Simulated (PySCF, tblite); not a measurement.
# C₅H₁₁BNP: geometry, infrared bands and NMR shifts

What infrared bands and NMR shifts should C₅H₁₁BNP (`[H]/N=C\CC(=C)B(C)P`) show?

Computed with tblite 0.8.0 and PySCF 2.14.0, with density-fitted response routines of our own, on a single molecule in the gas phase. Atoms count from 0, in the outputs and in this text.

### 1 Starting geometry

19 atoms, charge 0, multiplicity 1; geometry from: force field or distance geometry start.

Bonds of the start (Å): C0–C1 1.36, C1–C2 1.50, C2–C3 1.49, C3–N4 1.27, C1–B5 1.56, B5–C6 1.58, B5–P7 1.95, C0–H8 1.11, C0–H9 1.08, C2–H10 1.11, C2–H11 1.11, C3–H12 1.08, N4–H13 1.02, C6–H14 1.08, C6–H15 1.11, C6–H16 1.12, P7–H17 1.42, P7–H18 1.43.

### 2 Geometry optimisation with GFN2-xTB

What the job is given:

```
{"job": {"kind": "relax", "xc": "GFN2-xTB", "basis": "xTB"}, "charge": 0, "multiplicity": 1}
C      0.298100    -0.370100     1.709900
C      0.355700    -0.344500     0.356300
C      1.648700    -0.621800    -0.354300
C      2.085800     0.509900    -1.214300
N      2.046200     1.732500    -0.857700
B     -0.984200    -0.029400    -0.381700
C     -1.909900    -1.293700    -0.611900
P     -1.965000     1.470700     0.390300
H     -0.666700    -0.167100     2.214300
H      1.164800    -0.581700     2.322600
H      2.421800    -0.759800     0.435200
H      1.632900    -1.580600    -0.908800
H      2.474500     0.244000    -2.190500
H      1.681900     1.962600     0.064800
H     -1.386200    -2.151900    -1.009500
H     -2.746900    -0.932100    -1.242900
H     -2.330800    -1.513300     0.402000
H     -1.266300     2.113500     1.452800
H     -2.564100     2.321900    -0.584300
```

Launch:

```console
$ OMP_NUM_THREADS=1 python probes_run.py task.json out
```

This one command runs all jobs of the session in turn.

The program printed:

```text
step      E/eV     max force
  0    -621.67576    1.950
  1    -621.88665    1.775
  2    -622.11553    1.286
  3    -622.28762    1.346
  4    -622.39766    1.297
  5    -622.49930    0.903
  6    -622.58623    0.598
  7    -622.63098    0.378
  8    -622.65098    0.393
  9    -622.66917    0.361
 10    -622.69476    0.381
 11    -622.72756    0.539
 12    -622.76920    0.717
 13    -622.81275    0.653
 14    -622.84696    0.440
 15    -622.86867    0.352
 16    -622.88554    0.285
 17    -622.89998    0.269
 18    -622.91098    0.242
 19    -622.91995    0.224
 20    -622.92896    0.258
 21    -622.94027    0.325
 22    -622.95400    0.319
 23    -622.96857    0.351
 24    -622.98208    0.269
 25    -622.99208    0.258
 26    -623.00049    0.212
 27    -623.00882    0.186
 28    -623.01609    0.196
 29    -623.02105    0.172
 30    -623.02569    0.171
 31    -623.03105    0.197
 32    -623.03724    0.186
 33    -623.04287    0.147
 34    -623.04742    0.117
 35    -623.05127    0.138
 36    -623.05475    0.139
 37    -623.05773    0.127
 38    -623.06032    0.118
 39    -623.06296    0.119
 40    -623.06607    0.150
 41    -623.06956    0.159
 42    -623.07277    0.112
 43    -623.07522    0.124
 44    -623.07704    0.113
 45    -623.07836    0.107
 46    -623.07915    0.082
 47    -623.07957    0.044
 48    -623.07985    0.050
 49    -623.08012    0.065
 50    -623.08040    0.070
 51    -623.08068    0.051
 52    -623.08098    0.048
 53    -623.08131    0.055
 54    -623.08174    0.070
 55    -623.08229    0.074
 56    -623.08293    0.061
 57    -623.08364    0.070
 58    -623.08435    0.068
 59    -623.08502    0.071
 60    -623.08569    0.057
 61    -623.08648    0.067
 62    -623.08744    0.068
 63    -623.08849    0.071
 64    -623.08942    0.074
 65    -623.09022    0.077
 66    -623.09096    0.061
 67    -623.09167    0.058
 68    -623.09231    0.087
 69    -623.09303    0.067
 70    -623.09385    0.066
 71    -623.09444    0.056
 72    -623.09486    0.045
 73    -623.09521    0.049
 74    -623.09555    0.041
 75    -623.09588    0.044
 76    -623.09614    0.046
 77    -623.09635    0.046
 78    -623.09664    0.043
 79    -623.09710    0.045
 80    -623.09769    0.042
 81    -623.09821    0.043
 82    -623.09853    0.035
 83    -623.09875    0.038
 84    -623.09901    0.035
 85    -623.09933    0.034
 86    -623.09962    0.030
 87    -623.09982    0.031
 88    -623.10003    0.033
 89    -623.10034    0.042
 90    -623.10086    0.050
 91    -623.10144    0.058
 92    -623.10192    0.052
 93    -623.10224    0.039
 94    -623.10251    0.039
 95    -623.10281    0.036
 96    -623.10312    0.038
 97    -623.10336    0.036
 98    -623.10352    0.032
 99    -623.10365    0.029
100    -623.10381    0.034
101    -623.10401    0.039
102    -623.10418    0.031
103    -623.10432    0.025
104    -623.10444    0.024
105    -623.10457    0.030
106    -623.10475    0.040
107    -623.10501    0.046
108    -623.10538    0.050
109    -623.10569    0.049
110    -623.10596    0.032
111    -623.10621    0.037
112    -623.10650    0.043
113    -623.10686    0.048
114    -623.10729    0.063
115    -623.10769    0.059
116    -623.10798    0.034
117    -623.10817    0.028
118    -623.10834    0.028
119    -623.10856    0.034
120    -623.10878    0.036
121    -623.10896    0.031
122    -623.10909    0.024
123    -623.10921    0.024
124    -623.10931    0.022
125    -623.10941    0.024
126    -623.10951    0.024
127    -623.10963    0.026
128    -623.10979    0.031
129    -623.11001    0.034
130    -623.11031    0.042
131    -623.11069    0.043
132    -623.11109    0.043
133    -623.11147    0.042
134    -623.11182    0.038
135    -623.11208    0.049
136    -623.11239    0.075
137    -623.11271    0.055
138    -623.11342    0.040
139    -623.11376    0.054
140    -623.11446    0.068
141    -623.11515    0.064
142    -623.11585    0.117
143    -623.11706    0.096
144    -623.11831    0.080
145    -623.12118    0.179
146    -623.12253    0.163
147    -623.12435    0.173
148    -623.12695    0.340
149    -623.12910    0.147
150    -623.13319    0.163
151    -623.13512    0.375
152    -623.13784    0.243
153    -623.14217    0.210
154    -623.14563    0.166
155    -623.14946    0.176
156    -623.15315    0.136
157    -623.15913    0.188
158    -623.16506    0.234
159    -623.16692    0.142
160    -623.16936    0.092
161    -623.16998    0.090
162    -623.17039    0.038
163    -623.17068    0.031
164    -623.17087    0.028
165    -623.17097    0.019
166    -623.17102    0.017
167    -623.17107    0.016
168    -623.17114    0.017
169    -623.17124    0.021
170    -623.17136    0.029
171    -623.17150    0.040
172    -623.17167    0.044
173    -623.17188    0.040
174    -623.17211    0.037
175    -623.17230    0.034
176    -623.17245    0.032
177    -623.17260    0.031
178    -623.17282    0.034
179    -623.17311    0.035
180    -623.17342    0.049
181    -623.17372    0.058
182    -623.17407    0.063
183    -623.17457    0.061
184    -623.17534    0.078
185    -623.17622    0.070
186    -623.17682    0.049
187    -623.17708    0.035
188    -623.17719    0.028
189    -623.17725    0.022
190    -623.17732    0.029
191    -623.17738    0.028
192    -623.17743    0.023
193    -623.17746    0.019
194    -623.17750    0.013
195    -623.17753    0.011
196    -623.17757    0.010
```

The steps of the relaxation: (not every step is listed)

| step | energy from step 0 (eV) | largest force (eV/Å) |
| --- | --- | --- |
| 0 | 0.0000 | 1.9500 |
| 1 | -0.2109 | 1.7754 |
| 2 | -0.4398 | 1.2858 |
| 3 | -0.6119 | 1.3458 |
| 4 | -0.7219 | 1.2974 |
| 5 | -0.8235 | 0.9028 |
| 6 | -0.9105 | 0.5984 |
| 7 | -0.9552 | 0.3780 |
| 8 | -0.9752 | 0.3934 |
| 26 | -1.3247 | 0.2121 |
| 44 | -1.4013 | 0.1128 |
| 62 | -1.4117 | 0.0680 |
| 80 | -1.4219 | 0.0424 |
| 98 | -1.4278 | 0.0322 |
| 116 | -1.4322 | 0.0345 |
| 134 | -1.4361 | 0.0377 |
| 152 | -1.4621 | 0.2425 |
| 170 | -1.4956 | 0.0291 |
| 188 | -1.5014 | 0.0275 |
| 191 | -1.5016 | 0.0282 |
| 192 | -1.5017 | 0.0229 |
| 193 | -1.5017 | 0.0188 |
| 194 | -1.5017 | 0.0125 |
| 195 | -1.5018 | 0.0106 |
| 196 | -1.5018 | 0.0095 |

Distances of close pairs at the start and the end, largest changes first:

| bond | before (Å) | after (Å) | change (Å) |
| --- | --- | --- | --- |
| B5–P7 | 1.951 | 1.891 | -0.061 |
| P7–H18 | 1.426 | 1.382 | -0.044 |
| P7–H17 | 1.425 | 1.383 | -0.042 |
| C6–H16 | 1.120 | 1.090 | -0.030 |
| C0–H8 | 1.107 | 1.079 | -0.028 |
| C3–N4 | 1.274 | 1.252 | -0.023 |
| C0–C1 | 1.355 | 1.333 | -0.022 |
| C6–H15 | 1.109 | 1.089 | -0.020 |

The next job starts from the end point, and lists it.

### 3 Vibrational analysis with GFN2-xTB

What the job is given:

```
{"job": {"kind": "ir", "xc": "GFN2-xTB", "basis": "xTB"}, "charge": 0, "multiplicity": 1}
C      0.565376    -0.202420     2.143308
C      0.366925    -0.313819     0.829491
C      1.486251    -0.804366    -0.055034
C      1.823758     0.159905    -1.160308
N      1.232185     1.205683    -1.510952
B     -1.001527     0.039762     0.169110
C     -1.588166    -0.857119    -0.992816
P     -2.055431     1.423277     0.911196
H     -0.216754     0.150276     2.798169
H      1.491555    -0.488613     2.619188
H      2.392673    -0.998361     0.525787
H      1.197911    -1.747510    -0.531903
H      2.708012    -0.102613    -1.737822
H      0.403611     1.442364    -0.959726
H     -1.032394    -0.693699    -1.917171
H     -2.634802    -0.649329    -1.209370
H     -1.499793    -1.920949    -0.772274
H     -1.092164     2.398123     1.099297
H     -2.557032     1.968660    -0.255633
```

The program printed:

```text
mode    cm-1     km/mol
  1      46.8      1.10
  2      72.6      3.78
  3      91.3      1.74
  4     113.6      1.85
  5     138.8      1.43
  6     159.1      0.15
  7     205.7      6.62
  8     225.2      0.86
  9     246.7      6.26
 10     326.9      9.62
 11     393.9      7.24
 12     477.2     11.67
 13     535.7     14.00
 14     589.0     18.66
 15     643.2     29.61
 16     650.5      7.29
 17     707.8      0.22
 18     733.9      7.14
 19     805.7      9.04
 20     824.4     77.02
 21     910.1     24.83
 22     917.4      1.44
 23     936.2     20.11
 24    1002.3    111.08
 25    1004.7      9.00
 26    1075.6      8.50
 27    1081.5     78.22
 28    1122.4     19.50
 29    1134.1     20.62
 30    1161.9     39.97
 31    1250.3     41.30
 32    1284.8     33.56
 33    1342.8     29.99
 34    1389.8     22.86
 35    1410.3      2.84
 36    1434.1     14.12
 37    1483.3      0.81
 38    1492.7      1.67
 39    1650.9      5.70
 40    1747.0    152.11
 41    2309.1     95.45
 42    2398.3    134.97
 43    2929.0     16.04
 44    2956.8     25.36
 45    2985.3     72.54
 46    2990.8     18.59
 47    3005.9     25.29
 48    3022.3     18.38
 49    3067.1     24.87
 50    3091.5     49.92
 51    3248.6     33.10
```

Which atoms move in the most intense modes:

| cm⁻¹ | km/mol | atoms |
| --- | --- | --- |
| 824 | 77.0 | H14 34 %, B5 19 %, C6 15 %, H16 12 % |
| 1002 | 111.1 | B5 42 %, H16 13 %, C6 12 % |
| 1082 | 78.2 | H13 29 %, H12 21 %, B5 20 % |
| 1747 | 152.1 | C3 58 %, N4 39 % |
| 2309 | 95.5 | H17 55 %, H18 43 % |
| 2398 | 135.0 | H18 54 %, H17 42 % |
| 2985 | 72.5 | H12 91 % |
| 3092 | 49.9 | H8 61 %, H9 29 % |

### 4 Shielding tensors: PBE0/pcSseg-1

Same as in step 3 but for these lines:

```diff
@@ -1,2 +1,2 @@
-{"job": {"kind": "ir", "xc": "GFN2-xTB", "basis": "xTB"}, "charge": 0, "multiplicity": 1}
+{"job": {"kind": "nmr", "xc": "PBE0", "basis": "pcSseg-1"}, "charge": 0, "multiplicity": 1}
 C      0.565376    -0.202420     2.143308
```

Method: GIAO PBE0/pcSseg-1 NMR shielding, non-relativistic, gas phase.

The program printed:

```text
coarse grid: 16024 points
cycle   1  E = -617.4359951030  dE =  8.471e-01  |g| = 5.041e-01  |ddm| = 3.900e+00
cycle   2  E = -617.3926620664  dE =  4.333e-02  |g| = 6.783e-01  |ddm| = 1.236e+00
cycle   3  E = -617.4987746697  dE = -1.061e-01  |g| = 1.409e-01  |ddm| = 7.564e-01
cycle   4  E = -617.5031415823  dE = -4.367e-03  |g| = 3.678e-02  |ddm| = 1.418e-01
cycle   5  E = -617.5034384345  dE = -2.969e-04  |g| = 9.689e-03  |ddm| = 4.974e-02
cycle   6  E = -617.5034604247  dE = -2.199e-05  |g| = 4.313e-03  |ddm| = 1.831e-02
cycle   7  E = -617.5034647715  dE = -4.347e-06  |g| = 1.384e-03  |ddm| = 4.914e-03
final grid: 149264 points
cycle   8  E = -617.5475188905  dE = -4.911e-05  |g| = 8.804e-03  |ddm| = 4.880e-02
cycle   9  E = -617.5475126568  dE =  6.234e-06  |g| = 1.009e-02  |ddm| = 1.901e-02
cycle  10  E = -617.5475389875  dE = -2.633e-05  |g| = 1.131e-03  |ddm| = 1.074e-02
cycle  11  E = -617.5475392610  dE = -2.734e-07  |g| = 3.892e-04  |ddm| = 1.235e-03
cycle  12  E = -617.5475392928  dE = -3.188e-08  |g| = 8.941e-05  |ddm| = 4.680e-04
cycle  13  E = -617.5475392951  dE = -2.301e-09  |g| = 2.721e-05  |ddm| = 1.820e-04
cycle  14  E = -617.5475392953  dE = -1.796e-10  |g| = 7.619e-06  |ddm| = 3.577e-05
converged SCF energy = -617.5475392953

GIAO shielding tensors (ppm)
atom      isotropic    diamagn.    paramagn.     s11        s22        s33       span
  0 C       49.583     254.267    -204.685    -48.334     51.078    146.003    194.337
  1 C       24.816     262.867    -238.050    -97.217      3.440    168.226    265.443
  2 C      130.432     252.404    -121.972    105.433    123.388    162.474     57.040
  3 C       11.788     253.437    -241.649   -107.427     16.417    126.373    233.800
  4 N      -95.196     327.802    -422.998   -417.261    -99.596    231.269    648.530
  5 B       13.785     194.174    -180.390    -65.296    -15.353    122.003    187.299
  6 C      173.424     252.670     -79.245    150.991    180.011    189.272     38.281
  7 P      514.281     969.471    -455.190    455.616    477.044    610.183    154.567
  8 H       25.836      32.354      -6.518     22.241     25.192     30.076      7.834
  9 H       25.853      31.781      -5.928     22.962     25.246     29.353      6.391
 10 H       28.578      32.679      -4.100     25.336     28.629     31.770      6.434
 11 H       27.889      32.398      -4.508     25.114     27.945     30.609      5.495
 12 H       23.756      28.526      -4.770     21.429     22.922     26.916      5.487
 13 H       21.759      37.160     -15.400     12.915     24.173     28.191     15.276
 14 H       30.788      32.021      -1.233     26.810     29.823     35.732      8.923
 15 H       30.276      30.949      -0.673     26.026     30.231     34.572      8.546
 16 H       30.791      31.358      -0.568     26.347     29.615     36.411     10.064
 17 H       28.966      31.622      -2.655     24.462     27.061     35.376     10.913
 18 H       29.000      31.225      -2.225     24.678     26.946     35.377     10.699
```

Run time: 99 s. Hardware: 1 thread of Intel Xeon at 2.50GHz, shared host; peak memory 0.88 GiB.

The references, computed at this level on geometries of the same kind, shield at (ppm): 1H TMS 31.72, 13C TMS 186.9, 15N NH3 267.7, 31P H3PO4 318.4, 11B BF3·OEt2 100.1. Their shielding less the atom's gives the shift. The references are single molecules in the gas phase, so shifts against H2O, NH3, PH3, H3PO4 or CFCl3 are not on the usual liquid scales and can be off by tens of ppm. Atoms listed in one row are averaged.

| atoms | environment | σ (ppm) | δ (ppm) |
| --- | --- | --- | --- |
| C3 | carbon bonded to C, N, H | 11.8 | 175.1 |
| C1 | carbon bonded to 2 C, B | 24.8 | 162.1 |
| C0 | carbon bonded to C, 2 H | 49.6 | 137.3 |
| C2 | carbon bonded to 2 C, 2 H | 130.4 | 56.5 |
| C6 | carbon bonded to B, 3 H | 173.4 | 13.5 |
| H13 | hydrogen on a nitrogen bonded to C | 21.76 | 9.96 |
| H12 | hydrogen on a carbon bonded to C, N | 23.76 | 7.96 |
| H8 | hydrogen on a carbon bonded to C | 25.84 | 5.88 |
| H9 | hydrogen on a carbon bonded to C | 25.85 | 5.86 |
| H10, H11 | hydrogen on a carbon bonded to 2 C | 28.23 | 3.48 |
| H17, H18 | hydrogen on a phosphorus bonded to B | 28.98 | 2.73 |
| H14, H15, H16 | hydrogen on a carbon bonded to B | 30.62 | 1.10 |
| N4 | nitrogen bonded to C, H | -95.2 | 362.9 |
| B5 | boron bonded to 2 C, P | 13.8 | 86.3 |
| P7 | phosphorus bonded to B, 2 H | 514.3 | -195.9 |

Charges from the same density, by scheme (e):

| atoms | Mulliken | IAO | Hirshfeld | ESP fit |
| --- | --- | --- | --- | --- |
| C0 | -0.08 | -0.28 | -0.08 | -0.51 |
| C1 | -0.49 | -0.10 | -0.06 | 0.10 |
| C2 | -0.12 | -0.30 | -0.07 | -0.37 |
| C3 | 0.03 | 0.05 | 0.06 | 0.48 |
| N4 | -0.33 | -0.42 | -0.23 | -0.75 |
| B5 | 0.20 | 0.05 | 0.12 | 0.44 |
| C6 | -0.48 | -0.57 | -0.20 | -0.71 |
| P7 | -0.07 | 0.09 | 0.02 | -0.41 |

Mayer bond orders: C0–C1 1.97, C1–C2 1.02, C2–C3 0.98, C3–N4 2.03, C1–B5 0.92, B5–C6 1.06, B5–P7 1.19.

### 5 Summary of results

| quantity | value |
| --- | --- |
| strongest single infrared mode (GFN2-xTB) | 1747 cm⁻¹, 152 km/mol |
| zero-point energy (GFN2-xTB) | 92.7 kcal/mol |
| 13C shifts against TMS (PBE0/pcSseg-1) | 175.1, 162.1, 137.3, 56.5, 13.5 ppm |
| 1H shifts against TMS (PBE0/pcSseg-1, means over atoms taken as alike) | 9.96, 7.96, 5.88, 5.86, 3.48, 2.73, 1.10 ppm |
| 15N shifts against NH3 (PBE0/pcSseg-1) | 362.9 ppm |
| 11B shifts against BF3·OEt2 (PBE0/pcSseg-1) | 86.3 ppm |
| 31P shifts against H3PO4 (PBE0/pcSseg-1) | -195.9 ppm |

In words: Relaxing lowered the energy by 1.502 eV in 196 steps; the close pair that moved most is B5–P7, from 1.951 to 1.891 Å. All 51 modes are real, so the xTB geometry is a minimum. The strongest single mode, at 1747 cm⁻¹, moves mainly C3 and N4. GFN2-xTB is a fitted tight-binding method: band positions and strengths are rough. Its intensities can rank the bands wrongly. At PBE0/pcSseg-1: Shielding is most anisotropic at N4 (span 649 ppm, paramagnetic term -423 ppm).
